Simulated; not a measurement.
# InC2: a trial structure relaxed, part 2 of 3

Where does InC2 go from the start given, CaC2 type (I4/mmm, No. 139)?

DFT PBE, scalar-relativistic, plane waves, PAW. Earlier steps stand in the parts before.

## 4. The relaxation

File input.yaml:

```yaml
crystal:
  lattice:
    - [-2.0155162908, 2.0155162908, 3.0985598766]
    - [2.0155162908, -2.0155162908, 3.0985598766]
    - [2.0155162908, 2.0155162908, -3.0985598766]
  atoms:
    - { symbol: In, position: [0.0, 0.0, 0.0] }
    - { symbol: C, position: [0.6020433994, 0.6020433994, 0.0] }
    - { symbol: C, position: [0.3979566006, 0.3979566006, 0.0] }
basis:
  ecutwfc: 420
kpoints:
  mp_grid: { grid: [16, 16, 16] }
hamiltonian:
  xc: pbe
scf:
  occupations: { method: gaussian, width: 0.1 }
output:
  forces: true
  stress: true
  eigenvalues: true
relax:
  adjacent_minimum: "off"
  f_tol: 0.01
  max_steps: 80
  cell: { stress_tol: 0.05 }
```

Command:

```sh
$ dft run input.yaml --threads 1 --pin off --max-ram 2560MiB --backend cpu --events-out ev --progress --plain --runs-dir out
```

Standard output:

```text
Warning: RAYON_NUM_THREADS=1 ignored (pool sized by the plan → 1); use --threads N
Engine: dft, x86_64-unknown-linux-gnu
Pseudopotentials: kind: paw
Pseudopotential: In, paw, valence charge 13, recommended cutoff 420 eV (normal), In.paw
Pseudopotential: C, paw, valence charge 4, recommended cutoff 420 eV (normal), C.paw
Functional definition: PBE
  parameter kappa = 0.804
  parameter beta = 0.06672455060314922
  exchange = pbe_x(kappa = kappa, mu = beta*pi^2/3)
  correlation = pbe_c(beta = beta)
Crystal: 3 atoms, lattice volume = 50.349 Å³
Basis set: ecut = 420 eV, 959 PW (Γ), exchange–correlation on 60×60×60 points (8 copies of the dense FFT grid, shifted against one another)
Bands: 15, of which v1, the nominal top of the filled ones, is band 11 counted from 1 (10 counted from 0)
Symmetry: 16 space group operations
Space group: I4/mmm (ITA 139), of the structure as read, at distance tolerance 3.7e-5 Å
k-points: 349 of 4096
Non-local potential: In, projectors of the file, l = 0: 2, l = 1: 2, l = 2: 2, l = 3: 2
Non-local potential: C, projectors of the file, l = 0: 2, l = 1: 2, l = 2: 1
PAW form: soft (Blöchl's): semilocal exchange-correlation on the pseudo side does not see the compensation charge
PAW one-centre angular grid: In, 590 points (default); XC on 64 Gauss nodes
PAW one-centre angular grid: C, 110 points (default); XC on 64 Gauss nodes
Initial density: superposition of atomic densities (neutral atoms: chi_scale 0, normalization atom), corrected by the library's trained network
Initial wavefunctions: pseudopotential atomic-orbital guess
Functional: x = pbe(κ = 0.804, μ = 0.2195149727645171), c = pbe(β = 0.06672455060314922)
SCF iter   1: F=—  HF=-6095.535586 eV  |F-HF|=—  |Δ(HF+E_count)|=         —  Δρ=5.50e-3  dr2=1.21e-2  ethr=1.77e-3  ⟨swp⟩=5.7  Hψ=26524  notcnv=0
preconditioner: auto → Kerker (q_TF=auto, 2.358 Å⁻¹)  [metal: Δε(μ)=0.006 eV  Ē_g=13.838 eV  σ=0.100 eV  W_gap=0.03  n_scr=14 (ndim 8)  ℏωp=24.0 eV  f_vac=0.000  D(μ)=1.05/eV (n_scr^D=8)]
SCF iter   2: F=—  HF=-6095.536017 eV  |F-HF|=—  |Δ(HF+E_count)|=   4.31e-4  Δρ=3.30e-3  dr2=5.05e-3  ethr=5.77e-5  ⟨swp⟩=1.8  Hψ=8556  notcnv=0
SCF iter   3: F=—  HF=-6095.536031 eV  |F-HF|=—  |Δ(HF+E_count)|=   1.46e-5  Δρ=6.64e-4  dr2=2.76e-4  ethr=2.41e-5  ⟨swp⟩=2.0  Hψ=6963  notcnv=0
SCF iter   4: F=—  HF=-6095.536130 eV  |F-HF|=—  |Δ(HF+E_count)|=   9.84e-5  Δρ=2.08e-4  dr2=2.95e-5  ethr=1.32e-6  ⟨swp⟩=2.3  Hψ=7443  notcnv=0
SCF iter   5: F=—  HF=-6095.536146 eV  |F-HF|=—  |Δ(HF+E_count)|=   1.68e-5  Δρ=5.82e-5  dr2=1.59e-6  ethr=1.41e-7  ⟨swp⟩=2.9  Hψ=8893  notcnv=0
SCF iter   6: F=—  HF=-6095.536149 eV  |F-HF|=—  |Δ(HF+E_count)|=   2.54e-6  Δρ=1.69e-5  dr2=1.68e-7  ethr=7.57e-9  ⟨swp⟩=2.1  Hψ=7071  notcnv=0
SCF iter   7: F=-6095.536149 eV  HF=-6095.536149 eV  |F-HF|=5.96e-9  |Δ(HF+E_count)|=   2.56e-7  Δρ=3.36e-6  dr2=5.57e-9  ethr=4.76e-10  ⟨swp⟩=6.7  Hψ=25301  notcnv=0
SCF 1 converged in 7 iterations: F = -6095.536149 eV  dr2 = 5.57e-9
relax step   1: F+E_penalty+E_count = -6095.53614914 eV  Δ(F+E_penalty+E_count) = +0.000e0 eV  max|allowed force component| = 6.475e-2 eV/Å  Δτ_max = 0.0000 Å  P = +0.220 GPa  Ω = 50.349 Å³  (7 SCF iters, dr2 threshold 1.00e-7 eV, accepted)
Crystal: 3 atoms, lattice volume = 50.392 Å³
Initial density: handed on by an earlier stage of this run
Initial wavefunctions: those handed on with the density
iter 1 solved again at ethr=1.92e-7 eV; its pass at ethr=3.10e-3 eV (dr2=4.04e-5 eV) is discarded
SCF iter   1: F=—  HF=-6095.536406 eV  |F-HF|=—  |Δ(HF+E_count)|=         —  Δρ=3.77e-4  dr2=4.63e-5  ethr=1.92e-7  ⟨swp⟩=2.8  Hψ=33765  notcnv=0
preconditioner: auto → Kerker (q_TF=auto, 2.358 Å⁻¹)  [metal: Δε(μ)=0.007 eV  Ē_g=13.789 eV  σ=0.100 eV  W_gap=0.04  n_scr=14 (ndim 8)  ℏωp=24.0 eV  f_vac=0.004  D(μ)=1.04/eV (n_scr^D=8)]
SCF iter   2: F=—  HF=-6095.536400 eV  |F-HF|=—  |Δ(HF+E_count)|=   6.25e-6  Δρ=2.03e-4  dr2=1.23e-5  ethr=1.92e-7  ⟨swp⟩=1.7  Hψ=6923  notcnv=0
SCF iter   3: F=—  HF=-6095.536397 eV  |F-HF|=—  |Δ(HF+E_count)|=   2.09e-6  Δρ=2.95e-5  dr2=4.26e-7  ethr=5.84e-8  ⟨swp⟩=2.3  Hψ=7817  notcnv=0
SCF iter   4: F=-6095.536398 eV  HF=-6095.536398 eV  |F-HF|=1.73e-8  |Δ(HF+E_count)|=   7.74e-8  Δρ=7.77e-6  dr2=4.40e-8  ethr=1.43e-9  ⟨swp⟩=5.2  Hψ=20695  notcnv=0
SCF 2 converged in 4 iterations: F = -6095.536398 eV  dr2 = 4.40e-8
relax step   2: F+E_penalty+E_count = -6095.53639752 eV  Δ(F+E_penalty+E_count) = -2.484e-4 eV  max|allowed force component| = 3.167e-2 eV/Å  Δτ_max = 0.0012 Å  P = +0.008 GPa  Ω = 50.392 Å³  energy of the carried Pulay correction = -6.023e-5 eV  (4 SCF iters, dr2 threshold 3.00e-7 eV, accepted)
Crystal: 3 atoms, lattice volume = 50.296 Å³
iter 1 solved again at ethr=3.99e-8 eV; its pass at ethr=3.10e-3 eV (dr2=8.38e-6 eV) is discarded
SCF iter   1: F=—  HF=-6095.536548 eV  |F-HF|=—  |Δ(HF+E_count)|=         —  Δρ=1.19e-4  dr2=4.21e-6  ethr=3.99e-8  ⟨swp⟩=3.4  Hψ=35472  notcnv=0
preconditioner: auto → Kerker (q_TF=auto, 2.359 Å⁻¹)  [metal: Δε(μ)=0.009 eV  Ē_g=13.793 eV  σ=0.100 eV  W_gap=0.05  n_scr=14 (ndim 8)  ℏωp=24.0 eV  f_vac=0.004  D(μ)=1.04/eV (n_scr^D=8)]
SCF iter   2: F=—  HF=-6095.536549 eV  |F-HF|=—  |Δ(HF+E_count)|=   1.47e-6  Δρ=6.15e-5  dr2=1.09e-6  ethr=2.00e-8  ⟨swp⟩=1.4  Hψ=5542  notcnv=0
SCF iter   3: F=-6095.536549 eV  HF=-6095.536549 eV  |F-HF|=4.07e-8  |Δ(HF+E_count)|=   1.40e-7  Δρ=1.00e-5  dr2=4.89e-8  ethr=2.99e-10  ⟨swp⟩=4.2  Hψ=23171  notcnv=0
SCF 3 converged in 3 iterations: F = -6095.536549 eV  dr2 = 4.89e-8
relax step   3: F+E_penalty+E_count = -6095.53654936 eV  Δ(F+E_penalty+E_count) = -1.518e-4 eV  max|allowed force component| = 8.603e-3 eV/Å  Δτ_max = 0.0001 Å  P = +0.027 GPa  Ω = 50.296 Å³  energy of the carried Pulay correction = +7.506e-5 eV  (3 SCF iters, dr2 threshold 6.27e-8 eV, accepted)
Initial wavefunctions: pseudopotential atomic-orbital guess (no wavefunctions were taken with the density)
iter 1 solved again at ethr=7.78e-8 eV; its pass at ethr=3.10e-3 eV (dr2=1.63e-5 eV) is discarded
SCF iter   1: F=—  HF=-6095.536454 eV  |F-HF|=—  |Δ(HF+E_count)|=         —  Δρ=1.79e-5  dr2=5.89e-8  ethr=7.78e-8  ⟨swp⟩=4.0  Hψ=43199  notcnv=0
SCF iter   2: F=—  HF=-6095.536455 eV  |F-HF|=—  |Δ(HF+E_count)|=   6.70e-7  Δρ=1.04e-5  dr2=2.84e-8  ethr=2.81e-10  ⟨swp⟩=2.1  Hψ=7289  notcnv=0
SCF iter   3: F=—  HF=-6095.536455 eV  |F-HF|=—  |Δ(HF+E_count)|=   1.27e-7  Δρ=1.97e-6  dr2=2.18e-9  ethr=1.35e-10  ⟨swp⟩=2.0  Hψ=6905  notcnv=0
SCF iter   4: F=—  HF=-6095.536455 eV  |F-HF|=—  |Δ(HF+E_count)|=   4.99e-9  Δρ=6.33e-7  dr2=1.28e-10  ethr=1.04e-11  ⟨swp⟩=2.6  Hψ=8484  notcnv=0
SCF iter   5: F=-6095.536455 eV  HF=-6095.536455 eV  |F-HF|=3.64e-12  |Δ(HF+E_count)|=  4.27e-10  Δρ=1.06e-7  dr2=4.66e-12  ethr=1.00e-12  ⟨swp⟩=6.9  Hψ=24296  notcnv=0
SCF 4 converged in 5 iterations: F = -6095.536455 eV  dr2 = 4.66e-12
relax step   4: F+E_penalty+E_count = -6095.53645489 eV  Δ(F+E_penalty+E_count) = +9.447e-5 eV  max|allowed force component| = 8.809e-3 eV/Å  Δτ_max = 0.0000 Å  P = +0.025 GPa  Ω = 50.296 Å³  stress off target by 4.23e-2 GPa  SCF on the basis re-selected at this cell (its energy is not comparable with the rows above)  (5 SCF iters)
basis re-selected at this cell: Δ(F+E_penalty+E_count) = +9.447e-5 eV, ΔP = -0.002 GPa vs the last step (what re-selecting the basis moved, of the pressure what is left beyond the Pulay correction that the steps carried, after the strain that the cell walked since its last selection, with what the two solves' SCF thresholds leave and, on support functions, any second-order correction that the steps lacked; it is no measure of the basis error at this ecutwfc). This SCF's stress stands 4.23e-2 GPa from its target on what of the cell is left free (relax.cell.stress_tol is 5.00e-2 GPa) and its largest allowed force component is 8.81e-3 eV/Å (relax.f_tol is 1.00e-2 eV/Å): within both
SCF converged after 5 iterations
Free energy (F): -6095.536455 eV
Harris-Foulkes:  -6095.536455 eV  (|F-HF|=3.64e-12)
Internal energy: -6095.531271 eV  (E = F + TS)
E sigma→0 (E₀):  -6095.533863 eV
Entropy (-TS):   -0.005184 eV (-1.728 meV/atom)
Fermi energy:    7.522744 eV
--- Per-component energies (eV) ---
  E_band       = -61.252890
  E_kinetic    = 410.061555
  E_local      = -1422.800271  (includes V_loc(G=0)·N_el)
  E_nonlocal   = 424.072893
  E_hartree    = 526.802160
  E_xc         = -308.040275
  E_vxc        = -213.450760  (∫ρ·V_xc dr)
  E_paw        = -4350.828760  (= ΣΔE_a)
  E_vpaw       = -312.740594  (= ΣTr[D̂ρ^β])
  E_aug_tail   = 0.000038  (compensation charges beyond the density's cutoff)
  E_ewald      = -1374.798611
  E_smearing   = -0.005184  (= −TS)
  E_closure    = 0.000000  (closes the sum)
  Σ components = -6095.536455   (vs F -6095.536455, Δ=0.00e0)
--- Forces (eV/Å), atoms counted from 1 ---
  atom   1  In     0.00000000     0.00000000     0.00000000
  atom   2  C      0.00000000     0.00000000    -0.00880910
  atom   3  C      0.00000000     0.00000000     0.00880910
  max |Σ_I F_I| component: 8.33e-17 eV/Å
--- Stress (GPa, compression-positive) ---
        0.042312       0.000000       0.000000
        0.000000       0.042312       0.000000
       -0.000000       0.000000      -0.010392
  P = ⅓ Tr σ = 0.0247 GPa (0.247 kbar)
--- Band table (eV; the first three rows and the last of 349) ---
  k-point 0: bands = ["-7.8501", "-7.3417", "-7.2976", "-7.2722", "-7.2507", "-7.2507", "0.7400", "2.2754", "4.0375", "4.0375", "8.8108", "9.9312", "9.9312", "12.7741", "13.7646"]
  k-point 1: bands = ["-7.8281", "-7.3388", "-7.3000", "-7.2731", "-7.2520", "-7.2490", "0.6938", "2.2298", "4.0074", "4.1179", "8.8706", "9.8391", "9.9509", "12.9231", "13.1783"]
  k-point 2: bands = ["-7.7822", "-7.3303", "-7.2924", "-7.2712", "-7.2557", "-7.2439", "0.5921", "2.1015", "3.9215", "4.2974", "9.0247", "9.5994", "10.0352", "12.0218", "13.0282"]
  k-point 348: bands = ["-7.9751", "-7.3624", "-7.2806", "-7.1920", "-7.1920", "-6.5861", "-0.3778", "2.9973", "2.9973", "3.1360", "6.2578", "12.2377", "12.2377", "12.2501", "13.9816"]
--- Relaxed structure (3 steps of the walk, 3 accepted, 1 SCFs on fresh bases) ---
  F+E_penalty+E_count = -6095.53645489 eV   max|allowed force component| = 8.809e-3 eV/Å   (the final SCF, on the basis selected at the relaxed cell)
  cell:  # Å, volume = 50.2957 Å³
    - [-2.0113475776851235, 2.0113475776851235, 3.1081119580643635]
    - [2.0113475776851235, -2.0113475776851235, 3.1081119580643635]
    - [2.0113475776851235, 2.0113475776851235, -3.1081119580643635]
  atoms:
    - { symbol: In, position: [-1.1663506227233608e-20, -1.1663506227234569e-20, 1.0524132480863603e-33] }
    - { symbol: C, position: [0.6018552811431097, 0.6018552811431097, -5.049942965674956e-34] }
    - { symbol: C, position: [0.3981447188568902, 0.3981447188568902, -7.884670277796863e-34] }
```

It took 2.1 min on 1 thread of AMD EPYC (Zen 3), shared host; peak memory 0.56 GiB.

The steps of the relaxation:

| step | E - E(step 1) (eV/cell) | largest force component (eV/Å) | pressure (GPa) | volume (Å³) |
| --- | --- | --- | --- | --- |
| 1 | 0.0000 | 0.0647 | 0.22 | 50.35 |
| 2 | -0.0002 | 0.0317 | 0.01 | 50.39 |
| 3 | -0.0004 | 0.0086 | 0.03 | 50.30 |
| 4 | -0.0003 | 0.0088 | 0.02 | 50.30 |

Step 1 is the start. Step 4 repeats the geometry before it on a plane-wave basis chosen anew for that cell, so its energy need not be comparable with the rows above.

Lengths and angles in the start's conventional setting:

|  | before | after | change |
| --- | --- | --- | --- |
| a (Å) | 4.031 | 4.023 | -0.2 % |
| b (Å) | 4.031 | 4.023 | -0.2 % |
| c (Å) | 6.197 | 6.216 | +0.3 % |
| volume (Å³/atom) | 16.78 | 16.77 | -0.1 % |
| shortest distance (Å) | 1.265 | 1.266 | +0.1 % |
| space group (0.01 Å) | I4/mmm | I4/mmm | same |

Forces and stress were held to the start's 16 operations: a distortion of lower symmetry was not tested.

## 5. Stability test: the unmoved cell on a coarse mesh

File input.yaml:

```yaml
crystal:
  lattice:
    - [4.0226951554, 0.0, 0.0]
    - [2.0113475777, -2.0113475777, 3.1081119581]
    - [2.0113475777, -6.0340427331, -3.1081119581]
  atoms:
    - { symbol: In, position: [0.5, 0.5, 0.5] }
    - { symbol: In, position: [0.0, 1.0, 0.0] }
    - { symbol: C, position: [0.6990723594, 0.9027829217, 0.6990723594] }
    - { symbol: C, position: [0.1990723594, 0.4027829217, 0.1990723594] }
    - { symbol: C, position: [0.8009276406, 0.5972170783, 0.8009276406] }
    - { symbol: C, position: [0.3009276406, 0.0972170783, 0.3009276406] }
basis:
  ecutwfc: 420
kpoints:
  mp_grid: { grid: [8, 8, 8] }
hamiltonian:
  xc: pbe
scf:
  occupations: { method: gaussian, width: 0.1 }
output:
  forces: true
  stress: true
  eigenvalues: true
```

Command:

```sh
$ dft run input.yaml --threads 1 --pin off --max-ram 2560MiB --backend cpu --events-out ev --progress --plain --runs-dir out
```

Standard output, cut to the lines that bear on the results:

```text
[...]
SCF converged after 7 iterations
Free energy (F): -12191.074101 eV
[...]
E sigma→0 (E₀):  -12191.068684 eV
Entropy (-TS):   -0.010834 eV (-1.806 meV/atom)
Fermi energy:    7.513984 eV
[...]
--- Forces (eV/Å), atoms counted from 1 ---
  atom   1  In     0.00000000     0.00000000     0.00000000
  atom   2  In     0.00000000     0.00000000     0.00000000
  atom   3  C      0.00000000    -0.00041393    -0.00912299
  atom   4  C      0.00000000    -0.00041393    -0.00912299
  atom   5  C     -0.00000000     0.00041393     0.00912299
  atom   6  C     -0.00000000     0.00041393     0.00912299
[...]
--- Stress (GPa, compression-positive) ---
       -0.031172       0.000000       0.000000
        0.000000       0.082129       0.060450
        0.000000       0.060450      -0.125813
  P = ⅓ Tr σ = -0.0250 GPa (-0.250 kbar)
--- Band table (eV; the first three rows and the last of 150) ---
[... band rows left out ...]
[...]
```

It took 42 s on 1 thread of AMD EPYC (Zen 3), shared host; peak memory 0.57 GiB.

The cell is 2 times the relaxed one, so that distortions of longer period can show.

[end of part 2 of 3]
